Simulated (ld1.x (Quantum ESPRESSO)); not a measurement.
# A TM potential for selenium, from input to tests

Aim: build the potential from the settings below, then test how well it stands in for the atom: other configurations, scattering, ghost states and the plane-wave cutoff that it needs.

Program: ld1.x (Quantum ESPRESSO) 7.5. Reference atom: PBE, scalar-relativistic, spherical and spin-unpolarised. All values are calculated.

**1. The atom and the settings**

Typed settings, in words:

- element: selenium (Se, Z = 34)
- type: norm-conserving Troullier–Martins (Kleinman–Bylander form)
- frozen core: [Ar] 3d10
- valence charge: 6
- reference configuration: 4s2 4p4
- partial waves: 4s (bound): rc 1.55 bohr; 4d channel at -0.1 Ry: rc 1.65 bohr; 4p (bound): rc 1.85 bohr
- local potential: the p channel
- core correction: a·sin(br)/r model core, default radius (core density twice the valence density)

**2. The generation run**

The input, Se.in:

```
 &input
   title='Se', zed=34., rel=1, dft='PBE', iswitch=3,
   config='[Ar] 3d10 4s2 4p4 4d-2',
   nld=3, rlderiv=2.00, eminld=-3.0, emaxld=5.0, deld=0.02
 /
 &inputp
   pseudotype=2, tm=.true., lloc=1,
   nlcc=.true.,
   file_pseudopw='Se.UPF', file_wfcaegen='ae.wfc', file_wfcncgen='nc.wfc', file_beta='beta', file_chi='chi'
 /
3
4S  1  0   2.00   0.00  1.55  1.55  0.0
4D  3  2  -2.00  -0.10  1.65  1.65  0.0
4P  2  1   4.00   0.00  1.85  1.85  0.0
 &test
   configts(1)='4s2 4p4'
 /
```

Run with:

```bash
ld1.x < Se.in > Se.out
```

What the program wrote to Se.out (without the banner and most projector matrices):

```text
     Program LD1 v.7.5
     --------------------------- All-electron run ----------------------------

     Se
     scalar relativistic calculation

     atomic number is 34.00
     dft =PBE   lsd =0 sic =0 latt =0  beta=0.20 tr2=1.0E-14
     Exchange-correlation= PBE
                           (   1   4   3   4   0   0   0)
     mesh =1211 r(mesh) =  99.34906 a.u. xmin = -7.00 dx = 0.01250
     1 Ry =  13.60569312 eV, c = 137.03599908

     n l     nl                  e(Ry)          e(Ha)          e(eV)
     1 0     1S 1( 2.00)      -919.1109      -459.5554    -12505.1404
     2 0     2S 1( 2.00)      -118.1270       -59.0635     -1607.1992
     2 1     2P 1( 6.00)      -103.8987       -51.9494     -1413.6139
     3 0     3S 1( 2.00)       -15.6929        -7.8465      -213.5132
     3 1     3P 1( 6.00)       -11.2438        -5.6219      -152.9802
     3 2     3D 1(10.00)        -3.9046        -1.9523       -53.1252
     4 0     4S 1( 2.00)        -1.2706        -0.6353       -17.2871
     4 1     4P 1( 4.00)        -0.4786        -0.2393        -6.5114

     final scf error:  7.2E-15 reached in  37 iterations

     Etot =   -4859.930912 Ry,   -2429.965456 Ha,  -66122.728588 eV

     Ekin =    4959.210068 Ry,    2479.605034 Ha,   67473.490323 eV
     Encl =  -11716.142983 Ry,   -5858.071491 Ha, -159406.246009 eV
     Eh   =    2072.608841 Ry,    1036.304420 Ha,   28199.279851 eV
     Exc  =    -175.606838 Ry,     -87.803419 Ha,   -2389.252753 eV

     normalization and overlap integrals

     s(1S/1S) =  1.000000  <r> =   0.0441  <r2> =    0.0026  r(max) =   0.0287
     s(2S/2S) =  1.000000  <r> =   0.1959  <r2> =    0.0453  r(max) =   0.1651
     s(2P/2P) =  1.000000  <r> =   0.1711  <r2> =    0.0359  r(max) =   0.1318
     s(3S/3S) =  1.000000  <r> =   0.5740  <r2> =    0.3794  r(max) =   0.5021
     s(3P/3P) =  1.000000  <r> =   0.5896  <r2> =    0.4078  r(max) =   0.5021
     s(3D/3D) =  1.000000  <r> =   0.6306  <r2> =    0.4978  r(max) =   0.4544
     s(4S/4S) =  1.000000  <r> =   1.7954  <r2> =    3.7077  r(max) =   1.5085
     s(4P/4P) =  1.000000  <r> =   2.3024  <r2> =    6.2781  r(max) =   1.8196

     ------------------------ End of All-electron run ------------------------

     --------------------- Generating NC pseudopotential ---------------------

      Generating local pot.: lloc=1, matching radius rcloc =   1.8500

      Computing core charge for nlcc:

       r > 1.15 : true rho core
       r < 1.15 : rho core = a sin(br)/r    a=   7.43  b=   2.35

      Integrated core pseudo-charge :   4.72

      Wfc   4S  rcut= 1.566  Using Troullier-Martins method

      Wfc   4D  rcut= 1.646  Using Troullier-Martins method

     ------------------- End of pseudopotential generation -------------------

     [... the all-electron block is printed once more ...]


     Computing logarithmic derivative in   1.99852
     Computing logarithmic derivative in   1.99852
     Computing the partial wave expansion
     R is outside the sphere for l=    0 j= 0.00
       no projector for channel:   1
     R is outside the sphere for l=    2 j= 0.00

     ---------------------- Testing the pseudopotential ----------------------

     Se
     scalar relativistic calculation

     atomic number is 34.00   valence charge is  6.00
     dft =PBE   lsd =0 sic =0 latt =0  beta=0.20 tr2=1.0E-14
     mesh =1211 r(mesh) =  99.34906 xmin = -7.00 dx = 0.01250

     n l     nl             e AE (Ry)        e PS (Ry)    De AE-PS (Ry)
     1 0     4S   1( 2.00)       -1.27058       -1.27059        0.00001
     2 1     4P   1( 4.00)       -0.47858       -0.47858        0.00000

     eps = 3.8E-15  iter =  9

     Etot =   -4859.930912 Ry,   -2429.965456 Ha,  -66122.728588 eV
     Etotps =   -25.279892 Ry,     -12.639946 Ha,    -343.950450 eV

     Ekin =       6.082661 Ry,       3.041331 Ha,      82.758821 eV
     Encl =     -35.655494 Ry,     -17.827747 Ha,    -485.117714 eV
     Ehrt =      15.301019 Ry,       7.650510 Ha,     208.180973 eV
     Ecxc =     -11.049722 Ry,      -5.524861 Ha,    -150.339132 eV
     (Ecc =      -6.436780 Ry,      -3.218390 Ha,     -87.576847 eV)
     Epseu=       0.041644 Ry,       0.020822 Ha,       0.566602 eV

     ---------------------- End of pseudopotential test ----------------------
```

It took 1.1 s on 1 thread of Neoverse-V2, shared host. This counts the later configuration tests of the new file too.

All-electron and pseudo partial waves u(r) = r·R(r), from the program's wave files:

```
r (bohr)    4s AE   4s PS
   0.093   0.1823  0.0239
   0.185   0.1600  0.0491
   0.278  -0.1604  0.0778
   0.370  -0.3681  0.1114
   0.463  -0.3932  0.1525
   0.555  -0.2862  0.2022
   0.648  -0.1104  0.2632
   0.740   0.0830  0.3347
   0.833   0.2696  0.4170
   0.925   0.4311  0.5049
   1.018   0.5648  0.5942
   1.110   0.6673  0.6756
   1.203   0.7431  0.7439
   1.295   0.7935  0.7931
   1.388   0.8234  0.8232
   1.480   0.8355  0.8355
   1.573   0.8334  0.8334
   1.665   0.8201  0.8201
   1.758   0.7978  0.7978
   1.850   0.7692  0.7692
   1.943   0.7356  0.7356
   2.035   0.6992  0.6992
   2.128   0.6605  0.6605
   2.220   0.6214  0.6214
   2.313   0.5818  0.5818
   2.405   0.5432  0.5432
```

**3. Transferability test**

The input, Se.test.in:

```
 &input
   title='Se', zed=34., rel=1, dft='PBE', iswitch=2,
   config='[Ar] 3d10 4s2 4p4 4d-2'
 /
 &test
   file_pseudo='Se.UPF', nconf=8,
   configts(1)='4s2 4p4',
   configts(2)='4s2 4p3',
   configts(3)='4s2 4p2',
   configts(4)='4s2 4p1',
   configts(5)='4s2 4p3.5',
   configts(6)='4s1 4p4',
   configts(7)='4s2 4p4.3',
   configts(8)='4s0 4p6'
 /
```

Run with:

```bash
ld1.x < Se.test.in > Se.test.out
```

Se.test.out, the pseudopotential blocks:

```text
     ---------------------- Testing the pseudopotential ----------------------

     Se
     scalar relativistic calculation

     atomic number is 34.00   valence charge is  6.00
     dft =PBE   lsd =0 sic =0 latt =0  beta=0.20 tr2=1.0E-14
     mesh =1211 r(mesh) =  99.34906 xmin = -7.00 dx = 0.01250

     n l     nl             e AE (Ry)        e PS (Ry)    De AE-PS (Ry)
     1 0     4S   1( 2.00)       -1.27058       -1.27059        0.00001
     2 1     4P   1( 4.00)       -0.47858       -0.47858        0.00000

     eps = 3.7E-15  iter =  9

     Etot =   -4859.930912 Ry,   -2429.965456 Ha,  -66122.728588 eV
     Etotps =   -25.279892 Ry,     -12.639946 Ha,    -343.950450 eV

     Ekin =       6.082661 Ry,       3.041331 Ha,      82.758821 eV
     Encl =     -35.655494 Ry,     -17.827747 Ha,    -485.117713 eV
     Ehrt =      15.301019 Ry,       7.650510 Ha,     208.180973 eV
     Ecxc =     -11.049722 Ry,      -5.524861 Ha,    -150.339132 eV
     (Ecc =      -6.436780 Ry,      -3.218390 Ha,     -87.576847 eV)
     Epseu=       0.041644 Ry,       0.020822 Ha,       0.566602 eV

     ---------------------- End of pseudopotential test ----------------------

     ---------------------- Testing the pseudopotential ----------------------

     Se
     [...]
     n l     nl             e AE (Ry)        e PS (Ry)    De AE-PS (Ry)
     1 0     4S   1( 2.00)       -1.97407       -1.97446        0.00039
     2 1     4P   1( 3.00)       -1.13236       -1.13257        0.00021

     eps = 3.0E-15  iter =  9

     Etot =   -4859.133820 Ry,   -2429.566910 Ha,  -66111.883602 eV
     Etotps =   -24.482619 Ry,     -12.241309 Ha,    -333.102994 eV
     dEtot_ae =       0.797092 Ry
     dEtot_ps =       0.797273 Ry,   Delta E=      -0.000182 Ry

     [...]
     ---------------------- End of pseudopotential test ----------------------

     ---------------------- Testing the pseudopotential ----------------------

     Se
     [...]
     n l     nl             e AE (Ry)        e PS (Ry)    De AE-PS (Ry)
     1 0     4S   1( 2.00)       -2.76610       -2.76816        0.00206
     2 1     4P   1( 2.00)       -1.87154       -1.87307        0.00152

     eps = 1.1E-15  iter =  7

     Etot =   -4857.638255 Ry,   -2428.819128 Ha,  -66091.535400 eV
     Etotps =   -22.986095 Ry,     -11.493047 Ha,    -312.741752 eV
     dEtot_ae =       2.292657 Ry
     dEtot_ps =       2.293797 Ry,   Delta E=      -0.001140 Ry

     [...]
     ---------------------- End of pseudopotential test ----------------------

     ---------------------- Testing the pseudopotential ----------------------

     Se
     [...]
     n l     nl             e AE (Ry)        e PS (Ry)    De AE-PS (Ry)
     1 0     4S   1( 2.00)       -3.62504       -3.63127        0.00622  !
     2 1     4P   1( 1.00)       -2.67637       -2.68175        0.00538  !

     eps = 7.2E-16  iter =  7

     Etot =   -4855.369484 Ry,   -2427.684742 Ha,  -66060.667194 eV
     Etotps =   -20.713816 Ry,     -10.356908 Ha,    -281.825823 eV
     dEtot_ae =       4.561428 Ry
     dEtot_ps =       4.566076 Ry,   Delta E=      -0.004647 Ry

     [...]
     ---------------------- End of pseudopotential test ----------------------

     ---------------------- Testing the pseudopotential ----------------------

     Se
     [...]
     n l     nl             e AE (Ry)        e PS (Ry)    De AE-PS (Ry)
     1 0     4S   1( 2.00)       -1.60936       -1.60946        0.00010
     2 1     4P   1( 3.50)       -0.79310       -0.79313        0.00003

     eps = 4.3E-15  iter =  9

     Etot =   -4859.614169 Ry,   -2429.807084 Ha,  -66118.419074 eV
     Etotps =   -24.963093 Ry,     -12.481546 Ha,    -339.640178 eV
     dEtot_ae =       0.316743 Ry
     dEtot_ps =       0.316799 Ry,   Delta E=      -0.000056 Ry

     [...]
     ---------------------- End of pseudopotential test ----------------------

     ---------------------- Testing the pseudopotential ----------------------

     Se
     [...]
     n l     nl             e AE (Ry)        e PS (Ry)    De AE-PS (Ry)
     1 0     4S   1( 1.00)       -2.03685       -2.03820        0.00135
     2 1     4P   1( 4.00)       -1.18268       -1.18311        0.00043

     eps = 2.1E-15  iter =  9

     Etot =   -4858.285861 Ry,   -2429.142930 Ha,  -66100.346523 eV
     Etotps =   -23.634042 Ry,     -11.817021 Ha,    -321.557516 eV
     dEtot_ae =       1.645051 Ry
     dEtot_ps =       1.645850 Ry,   Delta E=      -0.000799 Ry

     [...]
     ---------------------- End of pseudopotential test ----------------------

     ---------------------- Testing the pseudopotential ----------------------

     Se
     [...]
     n l     nl             e AE (Ry)        e PS (Ry)    De AE-PS (Ry)
     1 0     4S   1( 2.00)       -1.08231       -1.08232        0.00001
     2 1     4P   1( 4.30)       -0.30396       -0.30397        0.00001

     eps = 9.7E-15  iter = 12

     Etot =   -4860.047981 Ry,   -2430.023990 Ha,  -66124.321392 eV
     Etotps =   -25.396983 Ry,     -12.698491 Ha,    -345.543553 eV
     dEtot_ae =      -0.117069 Ry
     dEtot_ps =      -0.117091 Ry,   Delta E=       0.000022 Ry

     [...]
     ---------------------- End of pseudopotential test ----------------------

     ---------------------- Testing the pseudopotential ----------------------

     Se
     [...]
     n l     nl             e AE (Ry)        e PS (Ry)    De AE-PS (Ry)
     1 0     4S   1( 0.00)       -1.38798       -1.38953        0.00155
     2 1     4P   1( 6.00)       -0.56637       -0.56641        0.00004

     eps = 1.9E-15  iter = 10

     Etot =   -4858.316587 Ry,   -2429.158293 Ha,  -66100.764575 eV
     Etotps =   -23.663848 Ry,     -11.831924 Ha,    -321.963056 eV
     dEtot_ae =       1.614325 Ry
     dEtot_ps =       1.616044 Ry,   Delta E=      -0.001718 Ry

     [...]
     ---------------------- End of pseudopotential test ----------------------
```

The tests as a table, with energies relative to 4s2 4p4.

```csv
valence configuration,charge,ΔE all-electron (eV),error AE − PS (meV)
4s2 4p3,+1,10.845,-2.5
4s2 4p2,+2,31.193,-16
4s2 4p1,+3,62.061,-63
4s2 4p3.5,+0.5,4.310,-0.8
4s1 4p4,+1,22.382,-11
4s2 4p4.3,-0.3,-1.593,+0.3
4s0 4p6,0,21.964,-23
```

**4. Does it scatter like the atom?**

Taken from the files of the generation run. The phase is arctan(r·u′/u) with u = r·R, unwrapped, with energies in Ry. A pole is an energy at which the radial function vanishes at the test radius. The pseudo phase is shifted by a multiple of π to meet the all-electron one at the reference energy. Levels narrower than the energy grid can be missing from the poles. The last column is the largest difference on the grid between −1 and +1 Ry.

```tsv
channel	radius (bohr)	reference (Ry)	poles AE	poles PS	window around the reference with phases within 0.05 rad (Ry)	largest difference near zero (rad)
s	2.00	-1.27	0.91	0.95	below 4.5	0.004
p	2.00	-0.48	2.53	2.42	the whole range	0.004
d	2.00	-0.10	none	none	the whole range	0.003
```

Phases (rad) along the scan:

```
E (Ry)    s AE    s PS    d AE    d PS
 -3.00   1.030   1.032   1.319   1.303
 -2.52   0.840   0.842   1.291   1.282
 -2.04   0.414   0.417   1.262   1.257
 -1.56  -0.405  -0.405   1.227   1.224
 -1.08  -1.020  -1.020   1.182   1.181
 -0.60  -1.290  -1.289   1.120   1.119
 -0.12  -1.426  -1.424   1.028   1.028
  0.36  -1.507  -1.504   0.879   0.879
  0.84  -1.564  -1.560   0.609   0.606
  1.32  -1.608  -1.602   0.107   0.098
  1.80  -1.645  -1.637  -0.536  -0.545
  2.28  -1.679  -1.669  -0.971  -0.973
  2.76  -1.712  -1.698  -1.202  -1.200
  3.24  -1.747  -1.728  -1.334  -1.328
  3.72  -1.787  -1.760  -1.419  -1.410
  4.20  -1.835  -1.796  -1.479  -1.468
  4.68  -1.897  -1.839  -1.524  -1.510
```

**5. Plane-wave convergence, by spherical Bessel functions**

This step uses the generator's waves and projectors in a separate script. Basis: spherical Bessel functions vanishing at 20 bohr, q² up to the cutoff; potential fixed at the reference.

All-electron valence levels (Ry): 4s -1.2706, 4p -0.4786. The lowest levels of each channel (Ry) by cutoff; the last column sums, over occupied levels, occupation times the distance from the level at 400 Ry. A positive value at high cutoff is not a bound level.

```
cutoff (Ry)     s #1     d #1     p #1    f #1  Σ f·Δε (mRy)
          8  -1.0968   0.0659  -0.4683  0.1158         388.7
         12  -1.2181   0.0659  -0.4694  0.1158         141.8
         15  -1.2449   0.0659  -0.4728  0.1158          74.6
         21  -1.2618   0.0658  -0.4769  0.1158          24.0
         25  -1.2619   0.0657  -0.4781  0.1158          19.1
         35  -1.2653   0.0370  -0.4783  0.1158          11.6
         40  -1.2679  -3.1185  -0.4784  0.1158           6.1
         50  -1.2701  -7.2629  -0.4785  0.1158           1.2
         55  -1.2703  -8.0735  -0.4786  0.1158           0.7
         70  -1.2703  -8.9266  -0.4786  0.1158           0.6
        400  -1.2706  -9.1398  -0.4786  0.1158           0.0
```

The sum stays within 10 mRy from 40 Ry and within 1 mRy from 55 Ry. The sum leaves out empty levels, which can need more. Ghost test: ghost state, bound below the all-electron valence or empty levels of the same l: d at -124.4 eV.

**6. Results**

| quantity | value |
| --- | --- |
| cutoffs for 10 and 1 mRy, occupied levels | 40 Ry and 55 Ry |
| bound ghosts | d at -124.35 eV |
| largest test error (AE − PS) | -63 meV, for 4s2 4p1 |
| largest phase difference near zero energy, channels read | 0.004 rad |

What this shows: It has a bound ghost (d), a state that the atom doesn't have, and that rules the file out. The worst unpolarised test, 4s2 4p1, is off by 63 meV on 62.1 eV; by total energies transferability rates as fair. That test lies far up in energy; among those under 40 eV, nearer to bonding, the largest error is 23 meV. The potential is of middling hardness: the looser tolerance needs 40 Ry. The slowest occupied level is 4s: taken alone it needs 50 Ry to come within 1 mRy, against 25 Ry for 4p. Near zero energy the phases of the channels with partial waves agree within 0.004 rad. These are tests on the free atom; a crystal test is still owed.
